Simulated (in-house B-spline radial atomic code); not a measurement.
# Rf³⁺: a fraction of an electron removed from 5f

How does the B3LYP energy of Rf³⁺ change when part of an electron is removed from 5f?

Program: in-house B-spline radial atomic code version 1. Level of theory: scalar-relativistic (spin-free one-electron X2C) B3LYP, spin-polarised, spherical fractional occupations, Fermi nucleus, basis-set limit. These are calculated values, not measurements, unless marked.

### 1 Starting point

* element: rutherfordium (Z = 104)
* charge: +3
* electrons: 101
* configuration: [Rn] 5f14 7s1
* Hamiltonian: scalar-relativistic (X2C)
* nucleus: Fermi, rms radius 5.953 fm

Outer shells as boxes (Hund's rule):

[Rn] 5f14 7s1
```
[Rn] core
5f [↑↓][↑↓][↑↓][↑↓][↑↓][↑↓][↑↓]
7s [↑ ]
```

Where spins are not typed, each open shell is filled with up spins first.

### 2 The start, at fraction 0

The run's settings:

```ini
Z = 104
electrons = 101.0
configuration = [Rn] 5f14 7s1
hamiltonian = x2c
method = b3lyp
spin_polarised = True
nucleus = fermi
rms_radius = 5.953235317554127
mass_number = 267
atomic_mass = 267.121787
speed_of_light = 137.035999084
```

From the run's result record (rounded, not every field):

```text
status: converged
scf [iteration, energy, orbital gradient]:
  - [1, -38522.4656899, 2.39]
  - [2, -38526.4990891, 0.256]
  - [3, -38526.9338393, 0.0975]
  - [4, -38526.9712436, 0.0368]
  - [5, -38526.9743545, 0.00809]
  - [6, -38526.9748994, 0.00222]
  - [7, -38526.9749483, 0.00163]
  - [8, -38526.97503, 1.1e-05]
  - [9, -38526.97503, 1.27e-06]
  - [10, -38526.97503, 1.07e-07]
energy [hartree]: {"total": -38526.97503, "kinetic": 51178.3949102, "nuclear": -103137.434038, "coulomb": 14048.3153811, "exact_exchange": -120.902873565, "xc": -495.348410027}
orbitals [hartree, bohr; first row names the columns]:
  - ["name", "occ", "eps", "<r>", "<r^2>", "<1/r>", "r_max"]
  - ["1s up", 1.0, -5770.7419, 0.01022, 0.00015547, 188.87, 0.0052153]
  - ["1s down", 1.0, -5770.7405, 0.01022, 0.00015547, 188.87, 0.0052153]
  - ["2s up", 1.0, -1135.4924, 0.045939, 0.0025809, 46.293, 0.039206]
  - ["2s down", 1.0, -1135.4916, 0.045939, 0.0025809, 46.293, 0.039206]
  - ["2p up", 3.0, -906.76031, 0.044686, 0.0024738, 29.431, 0.0341]
  - ["2p down", 3.0, -906.75994, 0.044686, 0.0024738, 29.431, 0.0341]
  - ["3s up", 1.0, -299.10351, 0.12131, 0.017027, 15.863, 0.1131]
  - ["3s down", 1.0, -299.10285, 0.12131, 0.017028, 15.863, 0.1131]
  - ["3p up", 3.0, -236.94955, 0.12785, 0.019109, 11.494, 0.11815]
  - ["3p down", 3.0, -236.94922, 0.12785, 0.019109, 11.494, 0.11815]
  - ["3d up", 5.0, -188.21705, 0.11859, 0.016438, 10.099, 0.097845]
  - ["3d down", 5.0, -188.21678, 0.11859, 0.016438, 10.099, 0.097845]
  - ["4s up", 1.0, -82.652273, 0.26127, 0.077268, 6.5968, 0.25096]
  - ["4s down", 1.0, -82.651281, 0.26127, 0.077268, 6.5968, 0.25096]
  - ["4p up", 3.0, -62.289469, 0.28535, 0.092653, 5.1206, 0.27262]
  - ["4p down", 3.0, -62.288828, 0.28535, 0.092652, 5.1206, 0.27261]
  - ["4d up", 5.0, -43.912353, 0.2968, 0.10133, 4.4906, 0.27686]
  - ["4d down", 5.0, -43.911756, 0.2968, 0.10133, 4.4906, 0.27686]
  - ["5s up", 1.0, -20.509452, 0.52676, 0.31052, 2.9434, 0.50681]
  - ["5s down", 1.0, -20.507799, 0.52677, 0.31054, 2.9432, 0.50683]
  - ["5p up", 3.0, -13.836678, 0.59701, 0.40039, 2.3481, 0.56722]
  - ["5p down", 3.0, -13.835629, 0.59698, 0.40034, 2.3482, 0.56721]
  - ["4f up", 7.0, -26.537215, 0.28526, 0.094194, 4.1209, 0.2352]
  - ["4f down", 7.0, -26.536737, 0.28526, 0.094193, 4.1209, 0.2352]
  - ["5d up", 5.0, -7.4394307, 0.68993, 0.54062, 1.9442, 0.63325]
  - ["5d down", 5.0, -7.4381432, 0.68989, 0.54055, 1.9444, 0.63321]
  - ["6s up", 1.0, -3.9707145, 1.144, 1.4617, 1.2133, 1.0506]
  - ["6s down", 1.0, -3.9652142, 1.1441, 1.4619, 1.2127, 1.051]
  - ["6p up", 3.0, -2.3452014, 1.4287, 2.2927, 0.91273, 1.2705]
  - ["6p down", 3.0, -2.3379164, 1.4234, 2.2736, 0.91599, 1.2693]
  - ["5f up", 7.0, -1.7597884, 0.93392, 1.0441, 1.412, 0.74277]
  - ["5f down", 7.0, -1.7576059, 0.93266, 1.0404, 1.4131, 0.7426]
  - ["7s up", 1.0, -1.0691084, 2.7172, 8.1836, 0.47072, 2.4926]
sum_r [bohr^k]: {"-1": 1062.681, "1": 49.93468, "2": 51.20219}
```

It took 0.54 s on 1 thread, shared host.

### 3 0.05 electron removed from 5f

The settings differ from step 2 so:

```diff
@@ -1,4 +1,4 @@
 Z = 104
-electrons = 101.0
-configuration = [Rn] 5f14 7s1
+electrons = 100.95
+configuration = [Rn] 5f13.95 7s1
 hamiltonian = x2c
```

From the record:

```text
status: converged
scf [iteration, energy, orbital gradient]:
  - [1, -38522.2650773, 2.39]
  - [2, -38526.3588509, 0.254]
  - [3, -38526.8423415, 0.0985]
  - [4, -38526.882362, 0.0368]
  - [5, -38526.8855951, 0.00796]
  - [6, -38526.8861665, 0.00286]
  - [7, -38526.8862862, 0.00183]
  - [8, -38526.8863791, 1.16e-05]
  - [9, -38526.8863791, 1.01e-06]
energy [hartree]: {"total": -38526.8863791, "kinetic": 51178.3592924, "nuclear": -103133.833093, "coulomb": 14044.7920391, "exact_exchange": -120.890685441, "xc": -495.313932512}
orbitals [hartree, bohr; first row names the columns]:
  - ["name", "occ", "eps", "<r>"]
  - ["1s up", 1.0, -5770.7769, 0.01022]
  - ["1s down", 1.0, -5770.7755, 0.01022]
  - ["2s up", 1.0, -1135.5281, 0.045939]
  - ["2s down", 1.0, -1135.5273, 0.045939]
  - ["2p up", 3.0, -906.79601, 0.044686]
  - ["2p down", 3.0, -906.79562, 0.044686]
  - ["3s up", 1.0, -299.14013, 0.12131]
  - ["3s down", 1.0, -299.13906, 0.12131]
  - ["3p up", 3.0, -236.98619, 0.12785]
  - ["3p down", 3.0, -236.9854, 0.12785]
  - ["3d up", 5.0, -188.25365, 0.11859]
  - ["3d down", 5.0, -188.25296, 0.11859]
  - ["4s up", 1.0, -82.688664, 0.26127]
  - ["4s down", 1.0, -82.68741, 0.26127]
  - ["4p up", 3.0, -62.32579, 0.28535]
  - ["4p down", 3.0, -62.324929, 0.28535]
  - ["4d up", 5.0, -43.948672, 0.2968]
  - ["4d down", 5.0, -43.947821, 0.2968]
  - ["5s up", 1.0, -20.545899, 0.52675]
  - ["5s down", 1.0, -20.54303, 0.52676]
  - ["5p up", 3.0, -13.872921, 0.59699]
  - ["5p down", 3.0, -13.87033, 0.59694]
  - ["4f up", 7.0, -26.573699, 0.28526]
  - ["4f down", 7.0, -26.572757, 0.28525]
  - ["5d up", 5.0, -7.4751518, 0.68984]
  - ["5d down", 5.0, -7.4719531, 0.68978]
  - ["6s up", 1.0, -4.002163, 1.1432]
  - ["6s down", 1.0, -3.995511, 1.1435]
  - ["6p up", 3.0, -2.3735979, 1.4267]
  - ["6p down", 3.0, -2.365548, 1.4215]
  - ["5f up", 7.0, -1.7933453, 0.9325]
  - ["5f down", 6.95, -1.7884442, 0.93148]
  - ["7s up", 1.0, -1.0877036, 2.7066]
sum_r [bohr^k]: {"-1": 1062.646, "1": 49.8448, "2": 50.99009}
energy_minus_base [hartree]: 0.0886508545
```

Run time: 0.35 s. Hardware: 1 thread, shared host.

energy_minus_base is the energy less that of the reference run.

### 4 0.18 electron removed from 5f

The settings differ from step 3 so:

```diff
@@ -1,4 +1,4 @@
 Z = 104
-electrons = 100.95
-configuration = [Rn] 5f13.95 7s1
+electrons = 100.82
+configuration = [Rn] 5f13.82 7s1
 hamiltonian = x2c
```

From the record:

```text
status: converged
scf [iteration, energy, orbital gradient]:
  - [1, -38521.6726175, 2.39]
  - [2, -38525.925503, 0.248]
  - [3, -38526.5959244, 0.101]
  - [4, -38526.6439198, 0.0369]
  - [5, -38526.647574, 0.00789]
  - [6, -38526.6482413, 0.0039]
  - [7, -38526.6485741, 0.0015]
  - [8, -38526.6486418, 1.28e-05]
  - [9, -38526.6486418, 9.74e-07]
energy [hartree]: {"total": -38526.6486418, "kinetic": 51178.2590323, "nuclear": -103124.396259, "coulomb": 14035.5711934, "exact_exchange": -120.859071164, "xc": -495.22353697}
orbitals [hartree, bohr; first row names the columns]:
  - ["name", "occ", "eps", "<r>"]
  - ["1s up", 1.0, -5770.8685, 0.01022]
  - ["1s down", 1.0, -5770.8671, 0.01022]
  - ["2s up", 1.0, -1135.6217, 0.045939]
  - ["2s down", 1.0, -1135.6209, 0.045939]
  - ["2p up", 3.0, -906.88957, 0.044686]
  - ["2p down", 3.0, -906.88912, 0.044686]
  - ["3s up", 1.0, -299.23609, 0.12131]
  - ["3s down", 1.0, -299.23395, 0.12131]
  - ["3p up", 3.0, -237.08219, 0.12785]
  - ["3p down", 3.0, -237.08023, 0.12785]
  - ["3d up", 5.0, -188.34955, 0.11859]
  - ["3d down", 5.0, -188.34779, 0.11859]
  - ["4s up", 1.0, -82.784012, 0.26127]
  - ["4s down", 1.0, -82.78207, 0.26127]
  - ["4p up", 3.0, -62.420952, 0.28535]
  - ["4p down", 3.0, -62.419513, 0.28535]
  - ["4d up", 5.0, -44.043823, 0.2968]
  - ["4d down", 5.0, -44.042311, 0.2968]
  - ["5s up", 1.0, -20.641344, 0.52673]
  - ["5s down", 1.0, -20.635295, 0.52671]
  - ["5p up", 3.0, -13.967814, 0.59692]
  - ["5p down", 3.0, -13.961194, 0.59685]
  - ["4f up", 7.0, -26.669286, 0.28525]
  - ["4f down", 7.0, -26.667133, 0.28525]
  - ["5d up", 5.0, -7.5686539, 0.68959]
  - ["5d down", 5.0, -7.5604652, 0.68951]
  - ["6s up", 1.0, -4.0843928, 1.1412]
  - ["6s down", 1.0, -4.0747404, 1.1417]
  - ["6p up", 3.0, -2.4478504, 1.4213]
  - ["6p down", 3.0, -2.4378043, 1.4167]
  - ["5f up", 7.0, -1.8811811, 0.92886]
  - ["5f down", 6.82, -1.8691767, 0.92845]
  - ["7s up", 1.0, -1.1364199, 2.6798]
sum_r [bohr^k]: {"-1": 1062.556, "1": 49.61331, "2": 50.44978}
energy_minus_base [hartree]: 0.326388161
```

Wall time 0.36 s (1 thread, shared host).

### 5 0.37 electron removed from 5f

The settings differ from step 4 so:

```diff
@@ -1,4 +1,4 @@
 Z = 104
-electrons = 100.82
-configuration = [Rn] 5f13.82 7s1
+electrons = 100.63
+configuration = [Rn] 5f13.63 7s1
 hamiltonian = x2c
```

From the record:

```text
status: converged
scf [iteration, energy, orbital gradient]:
  - [1, -38520.5959204, 2.39]
  - [2, -38525.1158487, 0.239]
  - [3, -38526.2147724, 0.105]
  - [4, -38526.2761712, 0.0373]
  - [5, -38526.2808251, 0.00839]
  - [6, -38526.2817093, 0.00427]
  - [7, -38526.2821211, 0.00148]
  - [8, -38526.2821841, 1.97e-05]
  - [9, -38526.2821841, 1.41e-06]
  - [10, -38526.2821841, 3.84e-07]
energy [hartree]: {"total": -38526.2821841, "kinetic": 51178.0965271, "nuclear": -103110.424945, "coulomb": 14021.9489724, "exact_exchange": -120.81311258, "xc": -495.089625927}
orbitals [hartree, bohr; first row names the columns]:
  - ["name", "occ", "eps", "<r>"]
  - ["1s up", 1.0, -5771.0042, 0.01022]
  - ["1s down", 1.0, -5771.0027, 0.01022]
  - ["2s up", 1.0, -1135.7603, 0.045939]
  - ["2s down", 1.0, -1135.7594, 0.045939]
  - ["2p up", 3.0, -907.0281, 0.044686]
  - ["2p down", 3.0, -907.02756, 0.044686]
  - ["3s up", 1.0, -299.37817, 0.12131]
  - ["3s down", 1.0, -299.37445, 0.12131]
  - ["3p up", 3.0, -237.22433, 0.12785]
  - ["3p down", 3.0, -237.22063, 0.12785]
  - ["3d up", 5.0, -188.49155, 0.11859]
  - ["3d down", 5.0, -188.48819, 0.11859]
  - ["4s up", 1.0, -82.925148, 0.26126]
  - ["4s down", 1.0, -82.922194, 0.26127]
  - ["4p up", 3.0, -62.561806, 0.28535]
  - ["4p down", 3.0, -62.559515, 0.28534]
  - ["4d up", 5.0, -44.184656, 0.2968]
  - ["4d down", 5.0, -44.182169, 0.29679]
  - ["5s up", 1.0, -20.782518, 0.5267]
  - ["5s down", 1.0, -20.771777, 0.52665]
  - ["5p up", 3.0, -14.10813, 0.59682]
  - ["5p down", 3.0, -14.095569, 0.5967]
  - ["4f up", 7.0, -26.81077, 0.28525]
  - ["4f down", 7.0, -26.806829, 0.28525]
  - ["5d up", 5.0, -7.7068555, 0.68922]
  - ["5d down", 5.0, -7.6913188, 0.68911]
  - ["6s up", 1.0, -4.2057244, 1.1384]
  - ["6s down", 1.0, -4.1916719, 1.1392]
  - ["6p up", 3.0, -2.5574268, 1.4136]
  - ["6p down", 3.0, -2.5444431, 1.4097]
  - ["5f up", 7.0, -2.0110147, 0.9237]
  - ["5f down", 6.63, -1.988538, 0.92411]
  - ["7s up", 1.0, -1.2085576, 2.6424]
sum_r [bohr^k]: {"-1": 1062.422, "1": 49.28028, "2": 49.68698}
energy_minus_base [hartree]: 0.692845808
```

Run time: 0.43 s. Hardware: 1 thread, shared host.

### 6 0.43 electron removed from 5f

The settings differ from step 5 so:

```diff
@@ -1,4 +1,4 @@
 Z = 104
-electrons = 100.63
-configuration = [Rn] 5f13.63 7s1
+electrons = 100.57
+configuration = [Rn] 5f13.57 7s1
 hamiltonian = x2c
```

From the record:

```text
status: converged
scf [iteration, energy, orbital gradient]:
  - [1, -38520.1978519, 2.39]
  - [2, -38524.8164812, 0.236]
  - [3, -38526.0893039, 0.106]
  - [4, -38526.1552344, 0.0375]
  - [5, -38526.1603134, 0.00867]
  - [6, -38526.1612795, 0.00419]
  - [7, -38526.161662, 0.00151]
  - [8, -38526.1617318, 2.39e-05]
  - [9, -38526.1617318, 1.71e-06]
  - [10, -38526.1617318, 4.06e-07]
energy [hartree]: {"total": -38526.1617318, "kinetic": 51178.0412426, "nuclear": -103105.969385, "coulomb": 14017.6119783, "exact_exchange": -120.798664757, "xc": -495.046903469}
orbitals [hartree, bohr; first row names the columns]:
  - ["name", "occ", "eps", "<r>"]
  - ["1s up", 1.0, -5771.0475, 0.01022]
  - ["1s down", 1.0, -5771.0459, 0.01022]
  - ["2s up", 1.0, -1135.8046, 0.045939]
  - ["2s down", 1.0, -1135.8036, 0.045939]
  - ["2p up", 3.0, -907.07228, 0.044686]
  - ["2p down", 3.0, -907.07171, 0.044686]
  - ["3s up", 1.0, -299.42349, 0.12131]
  - ["3s down", 1.0, -299.41926, 0.12131]
  - ["3p up", 3.0, -237.26967, 0.12785]
  - ["3p down", 3.0, -237.26542, 0.12785]
  - ["3d up", 5.0, -188.53684, 0.11859]
  - ["3d down", 5.0, -188.53297, 0.11859]
  - ["4s up", 1.0, -82.970151, 0.26126]
  - ["4s down", 1.0, -82.966874, 0.26127]
  - ["4p up", 3.0, -62.606717, 0.28535]
  - ["4p down", 3.0, -62.604155, 0.28534]
  - ["4d up", 5.0, -44.22956, 0.2968]
  - ["4d down", 5.0, -44.226762, 0.29679]
  - ["5s up", 1.0, -20.827507, 0.52669]
  - ["5s down", 1.0, -20.815273, 0.52662]
  - ["5p up", 3.0, -14.152835, 0.59679]
  - ["5p down", 3.0, -14.138385, 0.59666]
  - ["4f up", 7.0, -26.855882, 0.28525]
  - ["4f down", 7.0, -26.851372, 0.28525]
  - ["5d up", 5.0, -7.750873, 0.6891]
  - ["5d down", 5.0, -7.7330022, 0.68898]
  - ["6s up", 1.0, -4.2443179, 1.1374]
  - ["6s down", 1.0, -4.2288721, 1.1384]
  - ["6p up", 3.0, -2.5922852, 1.4112]
  - ["6p down", 3.0, -2.578369, 1.4075]
  - ["5f up", 7.0, -2.0523689, 0.9221]
  - ["5f down", 6.57, -2.0265629, 0.92276]
  - ["7s up", 1.0, -1.2315652, 2.631]
sum_r [bohr^k]: {"-1": 1062.379, "1": 49.17637, "2": 49.45234}
energy_minus_base [hartree]: 0.813298106
```

Wall time 0.42 s (1 thread, shared host).

### 7 0.5 electron removed from 5f

The settings differ from step 6 so:

```diff
@@ -1,4 +1,4 @@
 Z = 104
-electrons = 100.57
-configuration = [Rn] 5f13.57 7s1
+electrons = 100.5
+configuration = [Rn] 5f13.5 7s1
 hamiltonian = x2c
```

From the record:

```text
status: converged
scf [iteration, energy, orbital gradient]:
  - [1, -38519.6961847, 2.39]
  - [2, -38524.4401071, 0.246]
  - [3, -38525.9397901, 0.108]
  - [4, -38526.0111949, 0.0377]
  - [5, -38526.0168383, 0.00907]
  - [6, -38526.0179052, 0.00402]
  - [7, -38526.0182332, 0.00159]
  - [8, -38526.0183138, 2.89e-05]
  - [9, -38526.0183138, 2.01e-06]
  - [10, -38526.0183138, 4.19e-07]
energy [hartree]: {"total": -38526.0183138, "kinetic": 51177.9742714, "nuclear": -103100.745063, "coulomb": 14012.5311296, "exact_exchange": -120.781850991, "xc": -494.996800962}
orbitals [hartree, bohr; first row names the columns]:
  - ["name", "occ", "eps", "<r>"]
  - ["1s up", 1.0, -5771.0982, 0.01022]
  - ["1s down", 1.0, -5771.0966, 0.01022]
  - ["2s up", 1.0, -1135.8564, 0.045939]
  - ["2s down", 1.0, -1135.8554, 0.045939]
  - ["2p up", 3.0, -907.12408, 0.044686]
  - ["2p down", 3.0, -907.12348, 0.044686]
  - ["3s up", 1.0, -299.47662, 0.12131]
  - ["3s down", 1.0, -299.47181, 0.12131]
  - ["3p up", 3.0, -237.32283, 0.12785]
  - ["3p down", 3.0, -237.31793, 0.12785]
  - ["3d up", 5.0, -188.58994, 0.11859]
  - ["3d down", 5.0, -188.58548, 0.11859]
  - ["4s up", 1.0, -83.022915, 0.26126]
  - ["4s down", 1.0, -83.019261, 0.26127]
  - ["4p up", 3.0, -62.659372, 0.28534]
  - ["4p down", 3.0, -62.656491, 0.28534]
  - ["4d up", 5.0, -44.282205, 0.2968]
  - ["4d down", 5.0, -44.279044, 0.29679]
  - ["5s up", 1.0, -20.880238, 0.52668]
  - ["5s down", 1.0, -20.866255, 0.5266]
  - ["5p up", 3.0, -14.205228, 0.59675]
  - ["5p down", 3.0, -14.188565, 0.5966]
  - ["4f up", 7.0, -26.908772, 0.28524]
  - ["4f down", 7.0, -26.903595, 0.28524]
  - ["5d up", 5.0, -7.8024507, 0.68895]
  - ["5d down", 5.0, -7.7818482, 0.68882]
  - ["6s up", 1.0, -4.2895093, 1.1364]
  - ["6s down", 1.0, -4.2724356, 1.1374]
  - ["6p up", 3.0, -2.6331059, 1.4084]
  - ["6p down", 3.0, -2.6180987, 1.405]
  - ["5f up", 7.0, -2.1008269, 0.92026]
  - ["5f down", 6.5, -2.0711232, 0.9212]
  - ["7s up", 1.0, -1.2585435, 2.6179]
sum_r [bohr^k]: {"-1": 1062.329, "1": 49.05587, "2": 49.18221}
energy_minus_base [hartree]: 0.956716148
```

Wall time 0.42 s (1 thread, shared host).

### 8 0.62 electron removed from 5f

The settings differ from step 7 so:

```diff
@@ -1,4 +1,4 @@
 Z = 104
-electrons = 100.5
-configuration = [Rn] 5f13.5 7s1
+electrons = 100.38
+configuration = [Rn] 5f13.38 7s1
 hamiltonian = x2c
```

From the record:

```text
status: converged
scf [iteration, energy, orbital gradient]:
  - [1, -38518.7344261, 2.39]
  - [2, -38523.7288554, 0.285]
  - [3, -38525.6754186, 0.11]
  - [4, -38525.7568177, 0.0381]
  - [5, -38525.7636126, 0.0101]
  - [6, -38525.7648621, 0.00356]
  - [7, -38525.7650728, 0.00178]
  - [8, -38525.7651724, 3.78e-05]
  - [9, -38525.7651724, 2.4e-06]
  - [10, -38525.7651724, 4.22e-07]
energy [hartree]: {"total": -38525.7651724, "kinetic": 51177.8532211, "nuclear": -103091.724147, "coulomb": 14003.7691599, "exact_exchange": -120.753137441, "xc": -494.910269393}
orbitals [hartree, bohr; first row names the columns]:
  - ["name", "occ", "eps", "<r>"]
  - ["1s up", 1.0, -5771.1858, 0.01022]
  - ["1s down", 1.0, -5771.1842, 0.01022]
  - ["2s up", 1.0, -1135.9459, 0.045939]
  - ["2s down", 1.0, -1135.9448, 0.045939]
  - ["2p up", 3.0, -907.21353, 0.044686]
  - ["2p down", 3.0, -907.21288, 0.044686]
  - ["3s up", 1.0, -299.56838, 0.12131]
  - ["3s down", 1.0, -299.56255, 0.12131]
  - ["3p up", 3.0, -237.41462, 0.12785]
  - ["3p down", 3.0, -237.40861, 0.12785]
  - ["3d up", 5.0, -188.68165, 0.11859]
  - ["3d down", 5.0, -188.67616, 0.11859]
  - ["4s up", 1.0, -83.114012, 0.26126]
  - ["4s down", 1.0, -83.109707, 0.26127]
  - ["4p up", 3.0, -62.750277, 0.28534]
  - ["4p down", 3.0, -62.746849, 0.28534]
  - ["4d up", 5.0, -44.373093, 0.2968]
  - ["4d down", 5.0, -44.369305, 0.29679]
  - ["5s up", 1.0, -20.971238, 0.52666]
  - ["5s down", 1.0, -20.95424, 0.52655]
  - ["5p up", 3.0, -14.295628, 0.59669]
  - ["5p down", 3.0, -14.275152, 0.59651]
  - ["4f up", 7.0, -27.000085, 0.28524]
  - ["4f down", 7.0, -26.993759, 0.28524]
  - ["5d up", 5.0, -7.8914236, 0.68871]
  - ["5d down", 5.0, -7.8661169, 0.68856]
  - ["6s up", 1.0, -4.36739, 1.1345]
  - ["6s down", 1.0, -4.3475196, 1.1358]
  - ["6p up", 3.0, -2.7034616, 1.4037]
  - ["6p down", 3.0, -2.6865767, 1.4007]
  - ["5f up", 7.0, -2.1844219, 0.91716]
  - ["5f down", 6.38, -2.1480024, 0.91855]
  - ["7s up", 1.0, -1.305129, 2.596]
sum_r [bohr^k]: {"-1": 1062.242, "1": 48.8511, "2": 48.72783}
energy_minus_base [hartree]: 1.20985754
```

Wall time 0.4 s (1 thread, shared host).

(Continued in part 2 of 2.)
